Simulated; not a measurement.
**CHFNSi (SMILES N#C[SiH]F) at UHF/aug-cc-pVDZ**

What is the vertical doublet–quartet gap of CHFNSi at UHF/aug-cc-pVDZ? 

Program for the calculation: unnamed code.

75 further runs of the same task are left out: 75 set aside as unsound or not needed. Runs told in other sessions of the task aren't counted.

### Step 1. Starting point

The species is CHFNSi (5 atoms), meant as a doublet with charge 0. As SMILES, `N#C[SiH]F`. Geometry: relaxed at PBE0-D4/def2-TZVP.

Bond lengths: N1–C2 1.154 Å, C2–Si3 1.837 Å, Si3–F4 1.591 Å, Si3–H5 1.482 Å. Angles: N1–C2–Si3 173.9°, C2–Si3–F4 108.1°, C2–Si3–H5 109.3°, F4–Si3–H5 109.8°.

### Step 2. The energy at UHF/aug-cc-pVDZ

File molecule.yaml:

```yaml
crystal:
  periodic: [false, false, false]
  atoms:
    - {symbol: "N", position_ang: [1.347400, -1.164000, 1.391300]}
    - {symbol: C, position_ang: [0.713800, -0.590000, 0.616200]}
    - {symbol: Si, position_ang: [-0.146100, 0.297600, -0.743500]}
    - {symbol: F, position_ang: [-1.590300, -0.347100, -0.917700]}
    - {symbol: H, position_ang: [-0.274900, 1.730000, -0.387600]}
basis:
  gaussian: {orbitals: aug-cc-pVDZ}
magnetization: {spin_polarized: true, initial_magnetization: 1}
hamiltonian: {xc: hf}
accuracy: high
output: {orbitals: {seedname: orbitals}}
```

Command:

```
$ dft run molecule.yaml --threads 1 --pin off --max-ram 2610MiB --events-out events.jsonl --progress --plain --runs-dir runs
```

Output:

```text
Warning: RAYON_NUM_THREADS=1 ignored (pool sized by the plan → 1); use --threads N
Functional definition: HF
  name "HF"
  exchange = exact_x
  correlation = 0
2034 factors; integrals over basis functions are off by at most 3.1e-9 eV
mean field evaluation 1: about -13092.7199 eV, gradient 2.7e1 eV
mean field evaluation 2: about -13092.7241 eV, gradient 2.7e1 eV
mean field evaluation 4: about -13096.9173 eV, gradient 3.8e0 eV
mean field evaluation 8: about -13097.0975 eV, gradient 3.1e-1 eV
mean field evaluation 16: about -13097.1052 eV, gradient 1.8e-8 eV
mean field evaluation 32: about -13096.9502 eV, gradient 9.4e-1 eV
mean field evaluation 64: about -13097.0866 eV, gradient 5.8e-1 eV
mean field evaluation 96: about -13097.1052 eV, gradient 7.1e-7 eV
mean field -13097.10519609 eV, -481.3097384196 hartree, gradient 1.8e-8 eV, S^2 0.794661; 1 other end points of the search recorded, 0 dependent functions left out
reference -13097.10519609 eV, -481.3097384196 hartree; 19, 18 occupied and 86, 87 virtual orbitals, 2034 factors
Total energy: -13097.10519609 eV, -481.3097384196 hartree
```

Wall time 12 s (1 thread of Arm Neoverse V1, shared host); peak memory 0.35 GiB.

### Step 3. The quartet, same level

File in.yaml:

```yaml
crystal:
  periodic: [false, false, false]
  atoms:
    - {symbol: "N", position_ang: [1.347400, -1.164000, 1.391300]}
    - {symbol: C, position_ang: [0.713800, -0.590000, 0.616200]}
    - {symbol: Si, position_ang: [-0.146100, 0.297600, -0.743500]}
    - {symbol: F, position_ang: [-1.590300, -0.347100, -0.917700]}
    - {symbol: H, position_ang: [-0.274900, 1.730000, -0.387600]}
basis:
  gaussian:
    orbitals: aug-cc-pVDZ
output: {orbitals: {seedname: orbitals}}
accuracy: high
hamiltonian:
  xc: hf
magnetization:
  spin_polarized: true
  initial_magnetization: 3
```

Command:

```
$ dft run in.yaml --threads 1 --pin off --max-ram 2610MiB --events-out events.jsonl --progress --plain --runs-dir runs
```

Output, shortened:

```text
Warning: RAYON_NUM_THREADS=1 ignored (pool sized by the plan → 1); use --threads N
[... 2 set-up lines as earlier in the session ...]
[...]
2034 factors; integrals over basis functions are off by at most 3.1e-9 eV
[...]
mean field -13092.28280642 eV, -481.1325188678 hartree, gradient 5.2e-8 eV, S^2 3.780716; 4 other end points of the search recorded, 0 dependent functions left out
reference -13092.28280642 eV, -481.1325188678 hartree; 20, 17 occupied and 85, 88 virtual orbitals, 2034 factors
Total energy: -13092.28280642 eV, -481.1325188678 hartree
```

Run time: 21 s. Hardware: 1 thread of Arm Neoverse V1, shared host; peak memory 0.36 GiB.

### Step 4. What came out

At UHF/aug-cc-pVDZ:

```
                                        quantity          value
                           doublet: total energy  -481.30974 Eh
     doublet: HOMO energy (highest over α and β)      -10.70 eV
      doublet: LUMO energy (lowest over α and β)       -0.01 eV
                                   doublet: ⟨S²⟩          0.795
                           quartet: total energy  -481.13252 Eh
     quartet: HOMO energy (highest over α and β)       -8.03 eV
      quartet: LUMO energy (lowest over α and β)       -1.17 eV
                                   quartet: ⟨S²⟩          3.781
vertical energy of the quartet above the doublet       4.822 eV
```

**Reading.** At this shape the quartet lies 4.82 eV (111 kcal/mol) above the doublet.
